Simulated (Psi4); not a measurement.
# CH2FI (fluoroiodomethane): HF/STO-3G

Aim: the vertical ionisation energy of CH2FI (fluoroiodomethane) at HF/STO-3G, from 2 runs. 

Program for the calculation: Psi4 1.11.

2 further runs of the same task are left out: 2 set aside as unsound or not needed.

## 1. The molecule

CH2FI has 5 atoms, charge 0, and is taken as a singlet. SMILES: `FCI`. The coordinates come from a PBE0-D4/def2-TZVP relaxation.

Bond lengths: F1–C2 1.353 Å, C2–I3 2.142 Å, C2–H4 1.088 Å, C2–H5 1.088 Å. Angles: F1–C2–I3 111.0°, F1–C2–H4 109.9°, F1–C2–H5 109.9°, I3–C2–H4 106.6°, I3–C2–H5 106.6°, H4–C2–H5 112.7°.

## 2. The energy at HF/STO-3G

File ch2fi.json:

```json
{
 "schema_name": "qcschema_input",
 "schema_version": 1,
 "molecule": {
  "schema_name": "qcschema_molecule",
  "schema_version": 2,
  "symbols": ["F", "C", "I", "H", "H"],
  "geometry": [2.26067936, 1.3434063, -0.33164693, 0.30349002, -0.21561775, 0.19539768, -3.08459995, 1.03538094, -1.63310132, 0.69560819, -2.10137545, -0.52383208, -0.08069131, -0.20068891, 2.21513696],
  "molecular_charge": 0,
  "molecular_multiplicity": 1,
  "fix_symmetry": "c1",
  "fix_com": true,
  "fix_orientation": true
 },
 "driver": "energy",
 "model": {
  "method": "hf",
  "basis": "STO-3G"
 },
 "keywords": {
  "puream": true,
  "e_convergence": 1e-09,
  "d_convergence": 1e-08,
  "scf_type": "pk",
  "scf_properties": ["MAYER_INDICES", "LOWDIN_CHARGES", "DIPOLE"]
 }
}
```

On the command line:

```
$ psi4 --qcschema ch2fi.json -n 1 --memory 1600MB
```

stdout:

```text
[...]
  Running in c1 symmetry.
[...]
  Nuclear repulsion =  218.169707301273235
[...]
  Multiplicity = 1
[...]
  Nalpha       = 35
  Nbeta        = 35
[...]
    Number of basis functions: 39
[...]
   @RHF iter   1: -6987.14515651493639   -2.21683e+00   1.04055e-02 DIIS/ADIIS
[...]
   @RHF iter  10: -6987.28354067660166   -1.63709e-11   1.42851e-09 DIIS
[...]
    Orbital Energies [Eh]
    ---------------------
    Doubly Occupied:
       1A   -1164.424883     2A   -177.165054     3A   -168.447471
       4A   -168.446660     5A   -168.446649     6A    -35.611578
       7A    -32.549344     8A    -32.545281     9A    -32.545230
      10A    -25.974246    11A    -23.365722    12A    -23.364632
      13A    -23.364589    14A    -23.361057    15A    -23.361057
      16A    -11.157414    17A     -6.555156    18A     -5.166149
      19A     -5.150434    20A     -5.150267    21A     -1.971853
      22A     -1.966215    23A     -1.966083    24A     -1.952190
      25A     -1.952188    26A     -1.531469    27A     -0.925926
      28A     -0.683464    29A     -0.658823    30A     -0.593417
      31A     -0.528666    32A     -0.457892    33A     -0.361472
      34A     -0.284214    35A     -0.280013
[...]
  @RHF Final Energy: -6987.28354067660166
   => Energetics <=
    Nuclear Repulsion Energy =            218.1697073012732346
    One-Electron Energy =              -10066.3729798921285692
    Two-Electron Energy =                2860.9197319142531342
    Total Energy =                      -6987.2835406766025699
[...]
 Multipole Moments:
 ------------------------------------------------------------------------------------
     Multipole            Electronic (a.u.)      Nuclear  (a.u.)        Total (a.u.)
 ------------------------------------------------------------------------------------
 L = 1.  Multiply by 2.5417464519 to convert [e a0] to [Debye]
 Dipole X            :        140.9762802         -140.7018261            0.2744541
 Dipole Y            :        -63.8450925           63.3700757           -0.4750168
 Dipole Z            :         87.0829191          -86.6755014            0.4074177
 Magnitude           :                                                    0.6833412
[...]
```

The result, in JSON:

```text
{
 "driver": "energy",
 "model": {
  "method": "hf",
  "basis": "STO-3G"
 },
 "success": true,
 "return_result": -6987.283540676602,
 "properties": {
  "calcinfo_nbasis": 39,
  "calcinfo_nmo": 39,
  "calcinfo_nalpha": 35,
  "calcinfo_nbeta": 35,
  "calcinfo_natom": 5,
  "nuclear_repulsion_energy": 218.16970730127323,
  "return_energy": -6987.283540676602,
  "scf_one_electron_energy": -10066.372979892129,
  "scf_two_electron_energy": 2860.919731914253,
  "scf_dipole_moment": [0.27445409349405736, -0.4750168413194302, 0.4074177276574886],
  "scf_total_energy": -6987.283540676602,
  "scf_iterations": 10
 }
}
```

Wall time 1.3 s (1 thread of AMD EPYC 9R45 (Zen 5), shared host); peak memory 0.18 GiB.

## 3. The doublet cation: energy and forces at UHF/STO-3G

File ch2fi.xyz:

```xyz
5
CH2FI
F      1.196300     0.710900    -0.175500
C      0.160600    -0.114100     0.103400
I     -1.632300     0.547900    -0.864200
H      0.368100    -1.112000    -0.277200
H     -0.042700    -0.106200     1.172200
```

File run.py:

```python
import numpy as np
from ase.calculators.psi4 import Psi4
from ase.io import read

atoms = read('ch2fi.xyz')
calc = Psi4(atoms=atoms, method='scf', basis='STO-3G', memory='1600MB', num_threads=1, charge=1, multiplicity=2, label='ch2fi', reference='uhf')
calc.psi4.set_options({'puream': True, 'e_convergence': 1e-09, 'd_convergence': 1e-08, 'scf_type': 'pk', 'maxiter': 100})
atoms.calc = calc

forces = atoms.get_forces()
print(f'energy: {atoms.get_potential_energy():.6f} eV')
print('forces / eV A^-1')
print(np.round(forces, 5))
```

On the command line:

```
$ python run.py
```

ch2fi.dat, cut to the lines that bear on the results:

```text
[...]
  Running in c1 symmetry.
[...]
  Nuclear repulsion =  218.169707053837925
[...]
  Multiplicity = 2
[...]
  Nalpha       = 35
  Nbeta        = 34
[...]
    Number of basis functions: 39
[...]
   @UHF iter   1: -6986.72951671428746   -1.80119e+00   1.28263e-02 ADIIS/DIIS
[...]
   @UHF iter  15: -6987.01922754416955   -2.72848e-12   5.69136e-09 DIIS
[...]
   @S^2 Observed:                7.561300710E-01
[...]
  @UHF Final Energy: -6987.01922754416955
   => Energetics <=
    Nuclear Repulsion Energy =            218.1697070538379251
    One-Electron Energy =              -10040.5645282912264520
    Two-Electron Energy =                2835.3755936932193435
    Total Energy =                      -6987.0192275441695529
  UHF NO Occupations:
  HONO-2 :   33  A 1.9999718
  HONO-1 :   34  A 1.9969945
[...]
 Multipole Moments:
 ------------------------------------------------------------------------------------
     Multipole            Electronic (a.u.)      Nuclear  (a.u.)        Total (a.u.)
 ------------------------------------------------------------------------------------
 L = 1.  Multiply by 2.5417464519 to convert [e a0] to [Debye]
 Dipole X            :         -9.8346060            9.9793001            0.1446941
 Dipole Y            :          2.5268844           -3.1679870           -0.6411025
 Dipole Z            :         -4.5412478            5.0271439            0.4858961
 Magnitude           :                                                    0.8173395
[...]
  -Total Gradient:
     Atom            X                  Y                   Z
    ------   -----------------  -----------------  -----------------
       1       -0.009516800283    -0.009684891713     0.004028970714
       2       -0.034565202672    -0.003254363099    -0.007548856741
       3        0.029961551106    -0.008357191167     0.014290929415
       4        0.005131338883     0.015360846861     0.001406130734
       5        0.008989113577     0.005935599097    -0.012177174251
[...]
```

On the terminal:

```text
energy: -190126.477360 eV
forces / eV A^-1
[[ 0.48937  0.49802 -0.20718]
 [ 1.77741  0.16735  0.38818]
 [-1.54068  0.42974 -0.73487]
 [-0.26386 -0.78989 -0.07231]
 [-0.46224 -0.30522  0.62618]]
```

It took 1.7 s on 1 thread of AMD EPYC 9R45 (Zen 5), shared host; peak memory 0.2 GiB.

## 4. Results

Level: HF/STO-3G.

```
                                          quantity           value
                       singlet CH2FI: total energy  -6987.28354 Eh
                      singlet CH2FI: dipole moment          1.74 D
                        singlet CH2FI: HOMO energy        -7.62 eV
                        singlet CH2FI: LUMO energy         7.74 eV
                      singlet CH2FI: HOMO–LUMO gap        15.36 eV
                      doublet cation: total energy  -6987.01923 Eh
doublet cation: HOMO energy (highest over α and β)       -16.05 eV
 doublet cation: LUMO energy (lowest over α and β)        -6.75 eV
                              doublet cation: ⟨S²⟩           0.756
          doublet cation: largest force on an atom      1.827 eV/Å
vertical ionisation energy (to the doublet cation)        7.192 eV
```

In words: Removing an electron at fixed nuclei costs 7.19 eV (166 kcal/mol). −ε(HOMO) before ionisation, 7.62 eV, is 0.43 eV above this ionisation energy. In a minimal basis such a difference can be off by several eV, whatever the method. Relativity is left out (singlet CH2FI) although the molecule holds a heavy atom. Relativity is left out (doublet cation) although the molecule holds a heavy atom.
